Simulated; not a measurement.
# ScZnH2: a trial structure relaxed

Aim: relax a trial structure of ScZnH2 and see where it ends.

Computed with an electronic-structure code (DFT PBE, scalar-relativistic, plane waves, PAW, unless a step's input says otherwise).

## (1) The system as given

Symmetry: P4/mmm, No. 123, tetragonal system. Conventional cell: a = 4.356 Å, b = 4.356 Å, c = 2.497 Å, α = 90.00°, β = 90.00°, γ = 90.00°. Sc (site symmetry 4/mmm) is surrounded by 2 Sc at 2.50 Å and 8 H at 2.51 Å. Around Zn (site symmetry 4/mmm) lie 4 H at 2.18 Å and 2 Zn at 2.50 Å. 

As a file:

```
Sc Zn H
1.0
     4.35600    0.00000    0.00000
     0.00000    4.35600    0.00000
     0.00000    0.00000    2.49715
Sc Zn H
1 1 2
Direct
  0.50000 0.50000 0.50000
  0.00000 0.00000 0.00000
  0.50000 0.00000 0.00000
  0.00000 0.50000 0.00000
```

Recipe of the guess: perovskite family, infinite layers (P4/mmm, No. 123). The dimensions are guesses.

## (2) A first look at the guess

Input file input.yaml:

```yaml
crystal:
  lattice:
    - [4.356, 0.0, 0.0]
    - [0.0, 4.356, 0.0]
    - [0.0, 0.0, 2.49715118]
  atoms:
    - { symbol: Sc, position: [0.5, 0.5, 0.5] }
    - { symbol: Zn, position: [0.0, 0.0, 0.0] }
    - { symbol: H, position: [0.5, 0.0, 0.0] }
    - { symbol: H, position: [0.0, 0.5, 0.0] }
basis:
  ecutwfc: 420
kpoints:
  mp_grid: { grid: [4, 4, 6] }
hamiltonian:
  xc: pbe
scf:
  occupations: { method: gaussian, width: 0.1 }
  lower_state_search: "off"
output:
  forces: true
  stress: true
  eigenvalues: true
```

The run is started by

```console
> dft run input.yaml --threads 1 --pin off --max-ram 2048MiB --backend cpu --events-out ev --progress --plain --runs-dir out
```

The log of the run (excerpt; [...] marks lines left out):

```text
Warning: RAYON_NUM_THREADS=1 ignored (pool sized by the plan → 1); use --threads N
[...]
Pseudopotentials: kind: paw
Pseudopotential: Sc, paw, valence charge 11, recommended cutoff 420 eV (normal), Sc.paw
Pseudopotential: Zn, paw, valence charge 12, recommended cutoff 420 eV (normal), Zn.paw
Pseudopotential: H, paw, valence charge 1, recommended cutoff 420 eV (normal), H.paw
Functional definition: PBE
[...]
Crystal: 4 atoms, lattice volume = 47.383 Å³
Basis set: ecut = 420 eV, 913 PW (Γ), exchange–correlation on 60×60×36 points (8 copies of the dense FFT grid, shifted against one another)
Bands: 17, of which v1, the nominal top of the filled ones, is band 13 counted from 1 (12 counted from 0)
Symmetry: 16 space group operations
Space group: P4/mmm (ITA 123), of the structure as read, at distance tolerance 3.6e-5 Å
k-points: 24 of 96
[...]
SCF iter   1: F=—  HF=-5485.581988 eV  |F-HF|=—  |Δ(HF+E_count)|=         —  Δρ=5.92e-3  dr2=2.14e-2  ethr=1.77e-3  ⟨swp⟩=5.0  Hψ=1897  notcnv=0
[...]
SCF iter   7: F=-5485.578353 eV  HF=-5485.578353 eV  |F-HF|=8.13e-9  |Δ(HF+E_count)|=   1.23e-7  Δρ=4.80e-6  dr2=7.93e-9  ethr=4.00e-10  ⟨swp⟩=5.0  Hψ=1551  notcnv=0
[...]
SCF converged after 7 iterations
Free energy (F): -5485.578353 eV
[...]
E sigma→0 (E₀):  -5485.571683 eV
Entropy (-TS):   -0.013340 eV (-3.335 meV/atom)
Fermi energy:    8.748733 eV
[...]
--- Forces (eV/Å), atoms counted from 1 ---
  atom   1  Sc     0.00000000     0.00000000     0.00000000
  atom   2  Zn    -0.00000000     0.00000000     0.00000000
  atom   3  H      0.00000000     0.00000000     0.00000000
  atom   4  H      0.00000000     0.00000000     0.00000000
[...]
--- Stress (GPa, compression-positive) ---
      -16.949558       0.000000       0.000000
        0.000000     -16.949558       0.000000
        0.000000       0.000000      19.578096
  P = ⅓ Tr σ = -4.7737 GPa (-47.737 kbar)
--- Band table (eV; the first three rows and the last of 24) ---
  k-point 0: bands = ["-41.1474", "-19.7734", "-19.7734", "-18.7017", "-0.3763", "0.9619", "1.0937", "1.6115", "2.0753", "2.0753", "4.7052", "7.4541", "9.0803", "9.0803", "9.9393", "10.2698", "12.8987"]
[...]
```

It took 1.2 s on 1 thread of Arm Neoverse V2, shared host; peak memory 0.31 GiB.

Read-out: pressure -4.8 GPa, largest force 0.00 eV/Å, gap on this mesh none (metal). A guess like this is first relaxed loosely on the coarse mesh.

## (3) Coarse relaxation

input.yaml: that of step 2 with these lines changed.

```diff
@@ -23 +23,6 @@
   eigenvalues: true
+relax:
+  adjacent_minimum: "off"
+  f_tol: 0.04
+  max_steps: 70
+  cell: { stress_tol: 0.4 }
```

The run is started by

```console
> dft run input.yaml --threads 1 --pin off --max-ram 2048MiB --backend cpu --events-out ev --progress --plain --runs-dir out
```

The log of the run:

```text
Warning: RAYON_NUM_THREADS=1 ignored (pool sized by the plan → 1); use --threads N
Engine: dft, aarch64-unknown-linux-gnu
[... 5 set-up lines as earlier in the session ...]
  parameter kappa = 0.804
  parameter beta = 0.06672455060314922
  exchange = pbe_x(kappa = kappa, mu = beta*pi^2/3)
  correlation = pbe_c(beta = beta)
Crystal: 4 atoms, lattice volume = 47.383 Å³
Basis set: ecut = 420 eV, 913 PW (Γ), exchange–correlation on 60×60×36 points (8 copies of the dense FFT grid, shifted against one another)
Bands: 17, of which v1, the nominal top of the filled ones, is band 13 counted from 1 (12 counted from 0)
[... 2 set-up lines as earlier in the session ...]
k-points: 24 of 96
Non-local potential: Sc, projectors of the file, l = 0: 3, l = 1: 2, l = 2: 3, l = 3: 1
Non-local potential: Zn, projectors of the file, l = 0: 2, l = 1: 2, l = 2: 3, l = 3: 1
Non-local potential: H, projectors of the file, l = 0: 2, l = 1: 1
PAW form: soft (Blöchl's): semilocal exchange-correlation on the pseudo side does not see the compensation charge
PAW one-centre angular grid: Sc, 590 points (default); XC on 64 Gauss nodes
PAW one-centre angular grid: Zn, 590 points (default); XC on 64 Gauss nodes
PAW one-centre angular grid: H, 110 points (default); XC on 64 Gauss nodes
Initial density: superposition of atomic densities (neutral atoms: chi_scale 0, normalization atom), corrected by the library's trained network
Initial wavefunctions: pseudopotential atomic-orbital guess
Functional: x = pbe(κ = 0.804, μ = 0.2195149727645171), c = pbe(β = 0.06672455060314922)
SCF iter   1: F=—  HF=-5485.581988 eV  |F-HF|=—  |Δ(HF+E_count)|=         —  Δρ=5.92e-3  dr2=2.14e-2  ethr=1.77e-3  ⟨swp⟩=5.0  Hψ=1897  notcnv=0
preconditioner: auto → none  [metal: Δε(μ)=0.055 eV  Ē_g=7.632 eV  σ=0.100 eV  W_gap=0.29  n_scr=8 (ndim 8)  ℏωp=22.2 eV  f_vac=0.000  D(μ)=2.44/eV (n_scr^D=22)  sad-step TF]
SCF iter   2: F=—  HF=-5485.579475 eV  |F-HF|=—  |Δ(HF+E_count)|=   2.51e-3  Δρ=3.28e-3  dr2=8.04e-3  ethr=8.57e-5  ⟨swp⟩=1.1  Hψ=617  notcnv=0
SCF iter   3: F=—  HF=-5485.578943 eV  |F-HF|=—  |Δ(HF+E_count)|=   5.31e-4  Δρ=2.05e-3  dr2=1.87e-3  ethr=3.22e-5  ⟨swp⟩=2.2  Hψ=583  notcnv=0
SCF iter   4: F=—  HF=-5485.578442 eV  |F-HF|=—  |Δ(HF+E_count)|=   5.01e-4  Δρ=6.41e-4  dr2=3.56e-4  ethr=7.47e-6  ⟨swp⟩=2.0  Hψ=593  notcnv=0
SCF iter   5: F=—  HF=-5485.578410 eV  |F-HF|=—  |Δ(HF+E_count)|=   3.23e-5  Δρ=2.42e-4  dr2=1.48e-5  ethr=1.42e-6  ⟨swp⟩=1.5  Hψ=448  notcnv=0
SCF iter   6: F=—  HF=-5485.578353 eV  |F-HF|=—  |Δ(HF+E_count)|=   5.66e-5  Δρ=3.96e-5  dr2=4.54e-7  ethr=5.91e-8  ⟨swp⟩=2.0  Hψ=538  notcnv=0
SCF iter   7: F=-5485.578353 eV  HF=-5485.578353 eV  |F-HF|=8.13e-9  |Δ(HF+E_count)|=   1.23e-7  Δρ=4.80e-6  dr2=7.93e-9  ethr=4.00e-10  ⟨swp⟩=5.0  Hψ=1551  notcnv=0
SCF 1 converged in 7 iterations: F = -5485.578353 eV  dr2 = 7.93e-9
relax step   1: F+E_penalty+E_count = -5485.57835311 eV  Δ(F+E_penalty+E_count) = +0.000e0 eV  max|allowed force component| = 3.360e-29 eV/Å  Δτ_max = 0.0000 Å  P = -4.774 GPa  Ω = 47.383 Å³  (7 SCF iters, dr2 threshold 1.00e-7 eV, accepted)
Crystal: 4 atoms, lattice volume = 44.370 Å³
Basis set: ecut = 420 eV, 857 PW (Γ), exchange–correlation on 60×60×36 points (8 copies of the dense FFT grid, shifted against one another)
Initial density: handed on by an earlier stage of this run
Initial wavefunctions: those handed on with the density
iter 1 solved again at ethr=3.82e-4 eV; its pass at ethr=3.10e-3 eV (dr2=9.54e-2 eV) is discarded
SCF iter   1: F=—  HF=-5486.200742 eV  |F-HF|=—  |Δ(HF+E_count)|=         —  Δρ=1.10e-2  dr2=9.54e-2  ethr=3.82e-4  ⟨swp⟩=1.1  Hψ=2900  notcnv=0
preconditioner: auto → Kerker (q_TF=auto, 2.480 Å⁻¹)  [metal: Δε(μ)=0.026 eV  Ē_g=7.803 eV  σ=0.100 eV  W_gap=0.14  n_scr=10 (ndim 8)  ℏωp=23.0 eV  f_vac=0.000  D(μ)=3.67/eV (n_scr^D=38)]
SCF iter   2: F=—  HF=-5486.187387 eV  |F-HF|=—  |Δ(HF+E_count)|=   1.34e-2  Δρ=4.17e-3  dr2=1.36e-2  ethr=3.82e-4  ⟨swp⟩=2.0  Hψ=659  notcnv=0
SCF iter   3: F=—  HF=-5486.184502 eV  |F-HF|=—  |Δ(HF+E_count)|=   2.88e-3  Δρ=2.82e-3  dr2=5.43e-3  ethr=5.44e-5  ⟨swp⟩=2.0  Hψ=725  notcnv=0
SCF iter   4: F=—  HF=-5486.183493 eV  |F-HF|=—  |Δ(HF+E_count)|=   1.01e-3  Δρ=9.39e-4  dr2=2.48e-4  ethr=2.17e-5  ⟨swp⟩=2.0  Hψ=579  notcnv=0
SCF iter   5: F=—  HF=-5486.183549 eV  |F-HF|=—  |Δ(HF+E_count)|=   5.55e-5  Δρ=2.57e-4  dr2=1.76e-5  ethr=9.92e-7  ⟨swp⟩=2.2  Hψ=640  notcnv=0
SCF iter   6: F=—  HF=-5486.183550 eV  |F-HF|=—  |Δ(HF+E_count)|=   1.16e-6  Δρ=3.76e-5  dr2=4.86e-7  ethr=7.04e-8  ⟨swp⟩=2.0  Hψ=618  notcnv=0
SCF iter   7: F=-5486.183550 eV  HF=-5486.183550 eV  |F-HF|=1.73e-8  |Δ(HF+E_count)|=   5.28e-7  Δρ=1.14e-5  dr2=4.57e-8  ethr=1.60e-9  ⟨swp⟩=6.9  Hψ=1986  notcnv=0
SCF 2 converged in 7 iterations: F = -5486.183550 eV  dr2 = 4.57e-8
relax step   2: F+E_penalty+E_count = -5486.18355032 eV  Δ(F+E_penalty+E_count) = -6.052e-1 eV  max|allowed force component| = 2.564e-28 eV/Å  Δτ_max = 0.0000 Å  P = -4.272 GPa  Ω = 44.370 Å³  energy of the carried Pulay correction = +1.977e-3 eV  (7 SCF iters, dr2 threshold 4.00e-7 eV, accepted)
Crystal: 4 atoms, lattice volume = 41.591 Å³
Basis set: ecut = 420 eV, 817 PW (Γ), exchange–correlation on 60×60×36 points (8 copies of the dense FFT grid, shifted against one another)
iter 1 solved again at ethr=2.36e-4 eV; its pass at ethr=3.10e-3 eV (dr2=5.89e-2 eV) is discarded
SCF iter   1: F=—  HF=-5486.708904 eV  |F-HF|=—  |Δ(HF+E_count)|=         —  Δρ=1.09e-2  dr2=5.85e-2  ethr=2.36e-4  ⟨swp⟩=1.8  Hψ=3201  notcnv=0
preconditioner: auto → Kerker (q_TF=auto, 2.506 Å⁻¹)  [metal: Δε(μ)=0.021 eV  Ē_g=8.287 eV  σ=0.100 eV  W_gap=0.12  n_scr=10 (ndim 8)  ℏωp=23.7 eV  f_vac=0.000  D(μ)=2.67/eV (n_scr^D=30)]
SCF iter   2: F=—  HF=-5486.698591 eV  |F-HF|=—  |Δ(HF+E_count)|=   1.03e-2  Δρ=3.95e-3  dr2=4.84e-3  ethr=2.34e-4  ⟨swp⟩=2.7  Hψ=738  notcnv=0
SCF iter   3: F=—  HF=-5486.696111 eV  |F-HF|=—  |Δ(HF+E_count)|=   2.48e-3  Δρ=2.81e-3  dr2=4.08e-3  ethr=1.93e-5  ⟨swp⟩=2.2  Hψ=857  notcnv=0
SCF iter   4: F=—  HF=-5486.695126 eV  |F-HF|=—  |Δ(HF+E_count)|=   9.85e-4  Δρ=8.63e-4  dr2=1.88e-4  ethr=1.63e-5  ⟨swp⟩=2.0  Hψ=589  notcnv=0  defer=2
SCF iter   5: F=—  HF=-5486.695210 eV  |F-HF|=—  |Δ(HF+E_count)|=   8.44e-5  Δρ=3.93e-4  dr2=3.46e-5  ethr=7.54e-7  ⟨swp⟩=2.0  Hψ=612  notcnv=0  defer=2
SCF iter   6: F=—  HF=-5486.695212 eV  |F-HF|=—  |Δ(HF+E_count)|=   1.43e-6  Δρ=4.78e-5  dr2=5.89e-7  ethr=1.38e-7  ⟨swp⟩=2.6  Hψ=677  notcnv=0  defer=2
SCF iter   7: F=-5486.695213 eV  HF=-5486.695213 eV  |F-HF|=8.07e-8  |Δ(HF+E_count)|=   1.01e-6  Δρ=2.18e-5  dr2=1.71e-7  ethr=1.60e-9  ⟨swp⟩=7.8  Hψ=2174  notcnv=0
SCF 3 converged in 7 iterations: F = -5486.695213 eV  dr2 = 1.71e-7
relax step   3: F+E_penalty+E_count = -5486.69521268 eV  Δ(F+E_penalty+E_count) = -5.117e-1 eV  max|allowed force component| = 9.525e-29 eV/Å  Δτ_max = 0.0000 Å  P = -1.513 GPa  Ω = 41.591 Å³  energy of the carried Pulay correction = +3.903e-3 eV  (7 SCF iters, dr2 threshold 4.00e-7 eV, accepted)
[... 12 lines left out ...]
relax step   4: F+E_penalty+E_count = -5486.90982087 eV  Δ(F+E_penalty+E_count) = -2.146e-1 eV  max|allowed force component| = 4.684e-30 eV/Å  Δτ_max = 0.0000 Å  P = +1.825 GPa  Ω = 39.840 Å³  energy of the carried Pulay correction = +5.126e-3 eV  (7 SCF iters, dr2 threshold 4.00e-7 eV, accepted)
[... 12 lines left out ...]
relax step   5: F+E_penalty+E_count = -5486.94251318 eV  Δ(F+E_penalty+E_count) = -3.269e-2 eV  max|allowed force component| = 1.602e-31 eV/Å  Δτ_max = 0.0000 Å  P = -1.632 GPa  Ω = 41.416 Å³  energy of the carried Pulay correction = +3.759e-3 eV  (7 SCF iters, dr2 threshold 4.00e-7 eV, accepted)
[... 11 lines left out ...]
relax step   6: F+E_penalty+E_count = -5486.94677700 eV  Δ(F+E_penalty+E_count) = -4.264e-3 eV  max|allowed force component| = 9.595e-29 eV/Å  Δτ_max = 0.0000 Å  P = +0.503 GPa  Ω = 40.424 Å³  energy of the carried Pulay correction = +4.537e-3 eV  (6 SCF iters, dr2 threshold 4.00e-7 eV, accepted)
[... 8 lines left out ...]
relax step   7: F+E_penalty+E_count = -5486.94719096 eV  Δ(F+E_penalty+E_count) = -4.140e-4 eV  max|allowed force component| = 1.913e-29 eV/Å  Δτ_max = 0.0000 Å  P = -0.019 GPa  Ω = 40.656 Å³  energy of the carried Pulay correction = +4.361e-3 eV  (4 SCF iters, dr2 threshold 4.00e-7 eV, accepted)
[... 11 lines left out ...]
relax step   8: F+E_penalty+E_count = -5486.95333965 eV  Δ(F+E_penalty+E_count) = -6.149e-3 eV  max|allowed force component| = 1.874e-29 eV/Å  Δτ_max = 0.0000 Å  P = +0.240 GPa  Ω = 40.656 Å³  stress off target by 9.48e-1 GPa  SCF on the basis re-selected at this cell (its energy is not comparable with the rows above)  (6 SCF iters)
[... 11 lines left out ...]
relax step   9: F+E_penalty+E_count = -5486.95397520 eV  Δ(F+E_penalty+E_count) = -6.355e-4 eV  max|allowed force component| = 1.313e-28 eV/Å  Δτ_max = 0.0000 Å  P = +0.041 GPa  Ω = 40.762 Å³  energy of the carried Pulay correction = -7.917e-5 eV  (5 SCF iters, dr2 threshold 4.00e-7 eV, accepted)
iter 1 solved again at ethr=3.63e-8 eV; its pass at ethr=3.10e-3 eV (dr2=9.08e-6 eV) is discarded
SCF iter   1: F=—  HF=-5486.954055 eV  |F-HF|=—  |Δ(HF+E_count)|=         —  Δρ=1.67e-4  dr2=2.90e-7  ethr=3.63e-8  ⟨swp⟩=2.9  Hψ=2889  notcnv=0
preconditioner: auto → Kerker (q_TF=auto, 2.515 Å⁻¹)  [metal: Δε(μ)=0.079 eV  Ē_g=8.764 eV  σ=0.100 eV  W_gap=0.37  n_scr=10 (ndim 8)  ℏωp=24.0 eV  f_vac=0.000  D(μ)=1.03/eV (n_scr^D=6)]
SCF iter   2: F=—  HF=-5486.954066 eV  |F-HF|=—  |Δ(HF+E_count)|=   1.10e-5  Δρ=8.52e-5  dr2=8.70e-8  ethr=1.16e-9  ⟨swp⟩=2.1  Hψ=619  notcnv=0
SCF iter   3: F=—  HF=-5486.954078 eV  |F-HF|=—  |Δ(HF+E_count)|=   1.20e-5  Δρ=2.85e-5  dr2=1.42e-8  ethr=3.48e-10  ⟨swp⟩=2.0  Hψ=569  notcnv=0
SCF iter   4: F=-5486.954079 eV  HF=-5486.954079 eV  |F-HF|=7.49e-10  |Δ(HF+E_count)|=   1.49e-6  Δρ=2.28e-6  dr2=1.43e-9  ethr=1.02e-11  ⟨swp⟩=2.9  Hψ=1544  notcnv=0
SCF 10 converged in 4 iterations: F = -5486.954079 eV  dr2 = 1.43e-9
relax step  10: F+E_penalty+E_count = -5486.95407900 eV  Δ(F+E_penalty+E_count) = -1.038e-4 eV  max|allowed force component| = 5.650e-29 eV/Å  Δτ_max = 0.0000 Å  P = +0.044 GPa  Ω = 40.762 Å³  stress off target by 1.39e-1 GPa  SCF on the basis re-selected at this cell (its energy is not comparable with the rows above)  (4 SCF iters)
basis re-selected at this cell: Δ(F+E_penalty+E_count) = -1.038e-4 eV, ΔP = +0.003 GPa vs the last step (what re-selecting the basis moved, of the pressure what is left beyond the Pulay correction that the steps carried, after the strain that the cell walked since its last selection, with what the two solves' SCF thresholds leave and, on support functions, any second-order correction that the steps lacked; it is no measure of the basis error at this ecutwfc). This SCF's stress stands 1.39e-1 GPa from its target on what of the cell is left free (relax.cell.stress_tol is 4.00e-1 GPa) and its largest allowed force component is 5.65e-29 eV/Å (relax.f_tol is 4.00e-2 eV/Å): within both
SCF converged after 4 iterations
Free energy (F): -5486.954079 eV
Harris-Foulkes:  -5486.954079 eV  (|F-HF|=7.49e-10)
Internal energy: -5486.948905 eV  (E = F + TS)
E sigma→0 (E₀):  -5486.951492 eV
Entropy (-TS):   -0.005174 eV (-1.294 meV/atom)
Fermi energy:    11.258733 eV
--- Per-component energies (eV) ---
  E_band       = -104.021921
  E_kinetic    = 422.092870
  E_local      = -2413.864595  (includes V_loc(G=0)·N_el)
  E_nonlocal   = 696.100297
  E_hartree    = 953.482977
  E_xc         = -261.991518
  E_vxc        = -207.782116  (∫ρ·V_xc dr)
  E_paw        = -2780.436501  (= ΣΔE_a)
  E_vpaw       = -507.530666  (= ΣTr[D̂ρ^β])
  E_aug_tail   = -0.002514  (compensation charges beyond the density's cutoff)
  E_ewald      = -2102.329921
  E_smearing   = -0.005174  (= −TS)
  E_closure    = -0.000000  (closes the sum)
  Σ components = -5486.954079   (vs F -5486.954079, Δ=0.00e0)
--- Forces (eV/Å), atoms counted from 1 ---
  atom   1  Sc     0.00000000    -0.00000000     0.00000000
  atom   2  Zn     0.00000000     0.00000000     0.00000000
  atom   3  H      0.00000000    -0.00000000     0.00000000
  atom   4  H     -0.00000000    -0.00000000     0.00000000
  max |Σ_I F_I| component: 7.69e-29 eV/Å
--- Stress (GPa, compression-positive) ---
       -0.003618       0.000000       0.000000
        0.000000      -0.003618       0.000000
        0.000000       0.000000       0.139046
  P = ⅓ Tr σ = 0.0439 GPa (0.439 kbar)
--- Band table (eV; the first three rows and the last of 24) ---
  k-point 0: bands = ["-38.5478", "-17.2603", "-17.2603", "-16.8046", "0.1692", "2.0134", "2.8914", "3.0876", "3.3330", "3.3330", "7.5801", "10.4160", "12.6028", "12.6028", "13.0563", "14.2019", "14.2019"]
  k-point 1: bands = ["-38.5302", "-17.2435", "-17.2435", "-16.9566", "0.5733", "2.0950", "3.0699", "3.1039", "3.2687", "3.2687", "7.8620", "10.5639", "11.9332", "11.9332", "13.1333", "14.6620", "15.0069"]
  k-point 2: bands = ["-38.4947", "-17.2511", "-17.2097", "-17.2097", "1.4606", "2.2568", "3.1365", "3.1453", "3.1453", "3.7026", "8.7246", "8.9845", "11.0252", "11.0252", "12.7937", "13.2957", "14.9578"]
  k-point 23: bands = ["-38.4692", "-17.3616", "-17.2472", "-17.2472", "2.9874", "2.9874", "3.0322", "3.1463", "3.4353", "4.6172", "4.6172", "9.1969", "10.1090", "13.9831", "14.4373", "14.4373", "14.4538"]
--- Relaxed structure (8 steps of the walk, 8 accepted, 2 SCFs on fresh bases) ---
  F+E_penalty+E_count = -5486.95407900 eV   max|allowed force component| = 5.650e-29 eV/Å   (the final SCF, on the basis selected at the relaxed cell)
  cell:  # Å, volume = 40.7620 Å³
    - [3.7248004310476284, 3.44861837966678e-33, 0.0]
    - [3.44861837966678e-33, 3.7248004310476284, 0.0]
    - [0.0, 0.0, 2.9379842797413804]
  atoms:
    - { symbol: Sc, position: [0.5000000000000001, 0.5000000000000001, 0.5000000000000001] }
    - { symbol: Zn, position: [8.078420313640038e-35, -1.139873309888279e-35, 0.0] }
    - { symbol: H, position: [0.5000000000000001, -1.6579975416556795e-35, 0.0] }
    - { symbol: H, position: [-1.8432269545125235e-34, 0.5000000000000001, 0.0] }
```

Run time: 14 s. Hardware: 1 thread of Arm Neoverse V2, shared host; peak memory 0.32 GiB.

Step by step:

| step | E - E(step 1) (eV/cell) | largest force component (eV/Å) | pressure (GPa) | volume (Å³) |
| --- | --- | --- | --- | --- |
| 1 | 0.0000 | 0.0000 | -4.77 | 47.38 |
| 2 | -0.6052 | 0.0000 | -4.27 | 44.37 |
| 3 | -1.1169 | 0.0000 | -1.51 | 41.59 |
| 4 | -1.3315 | 0.0000 | 1.82 | 39.84 |
| 5 | -1.3642 | 0.0000 | -1.63 | 41.42 |
| 6 | -1.3684 | 0.0000 | 0.50 | 40.42 |
| 7 | -1.3688 | 0.0000 | -0.02 | 40.66 |
| 8 | -1.3750 | 0.0000 | 0.24 | 40.66 |
| 9 | -1.3756 | 0.0000 | 0.04 | 40.76 |
| 10 | -1.3757 | 0.0000 | 0.04 | 40.76 |

Step 1 is the start. Steps 8, 10 each repeat the geometry before them on a plane-wave basis chosen anew, so the energy can jump there without any move.

|  | before | after | change |
| --- | --- | --- | --- |
| a (Å) | 4.356 | 3.725 | -14.5 % |
| b (Å) | 4.356 | 3.725 | -14.5 % |
| c (Å) | 2.497 | 2.938 | +17.7 % |
| volume (Å³/atom) | 11.85 | 10.19 | -14.0 % |
| shortest distance (Å) | 2.178 | 1.862 | -14.5 % |
| space group (0.01 Å) | P4/mmm | P4/mmm | same |

Forces and stress were held to the start's 16 operations: a distortion of lower symmetry was not tested.

## (4) Another rough relaxation

The end of the coarse run is made exact in the group found at a tolerance of 0.06 Å and reduced to its primitive cell.

input.yaml: that of step 3 with these lines changed.

```diff
@@ -2,5 +2,5 @@
   lattice:
-    - [4.356, 0.0, 0.0]
-    - [0.0, 4.356, 0.0]
-    - [0.0, 0.0, 2.49715118]
+    - [3.724800431, 0.0, 0.0]
+    - [0.0, 3.724800431, 0.0]
+    - [0.0, 0.0, 2.9379842797]
   atoms:
@@ -13,3 +13,3 @@
 kpoints:
-  mp_grid: { grid: [4, 4, 6] }
+  mp_grid: { grid: [6, 6, 6] }
 hamiltonian:
```

The run is started by

```console
> dft run input.yaml --threads 1 --pin off --max-ram 2048MiB --backend cpu --events-out ev --progress --plain --runs-dir out
```

The log of the run (excerpt; [...] marks lines left out):

```text
[...]
relax step   4: F+E_penalty+E_count = -5486.96234947 eV  Δ(F+E_penalty+E_count) = -1.870e-4 eV  max|allowed force component| = 1.120e-29 eV/Å  Δτ_max = 0.0000 Å  P = -0.078 GPa  Ω = 40.852 Å³  stress off target by 9.44e-2 GPa  SCF on the basis re-selected at this cell (its energy is not [...]
SCF converged after 5 iterations
Free energy (F): -5486.962349 eV
[...]
E sigma→0 (E₀):  -5486.956338 eV
Entropy (-TS):   -0.012022 eV (-3.006 meV/atom)
Fermi energy:    11.200250 eV
[...]
--- Forces (eV/Å), atoms counted from 1 ---
  atom   1  Sc     0.00000000     0.00000000     0.00000000
  atom   2  Zn     0.00000000     0.00000000     0.00000000
  atom   3  H      0.00000000    -0.00000000     0.00000000
  atom   4  H     -0.00000000     0.00000000     0.00000000
[...]
--- Stress (GPa, compression-positive) ---
[...]
        0.000000       0.000000      -0.094397
  P = ⅓ Tr σ = -0.0778 GPa (-0.778 kbar)
--- Band table (eV; the first three rows and the last of 40) ---
  k-point 0: bands = ["-38.6268", "-17.3383", "-17.3383", "-16.8633", "0.1908", "2.0480", "2.8936", "3.1092", "3.3588", "3.3588", "7.5080", "10.3476", "12.5096", "12.5096", "12.9570", "14.1741", "14.1741"]
[...]
--- Relaxed structure (3 steps of the walk, 3 accepted, 1 SCFs on fresh bases) ---
  F+E_penalty+E_count = -5486.96234947 eV   max|allowed force component| = 1.120e-29 eV/Å   (the final SCF, on the basis selected at the relaxed cell)
  cell:  # Å, volume = 40.8523 Å³
    - [3.7432575109168353, 3.256954504395611e-36, 0.0]
    - [3.256954504395611e-36, 3.7432575109168353, 0.0]
    - [0.0, 0.0, 2.9155250346827564]
  atoms:
    - { symbol: Sc, position: [0.5, 0.5, 0.5] }
    - { symbol: Zn, position: [-1.1689300288973665e-35, 6.18548287429492e-37, 0.0] }
    - { symbol: H, position: [0.5, -2.903389920587411e-37, 0.0] }
    - { symbol: H, position: [4.5696832663158386e-36, 0.5, 0.0] }
```

It took 6.2 s on 1 thread of Arm Neoverse V2, shared host; peak memory 0.34 GiB.

(Part 1 of 2 ends here.)
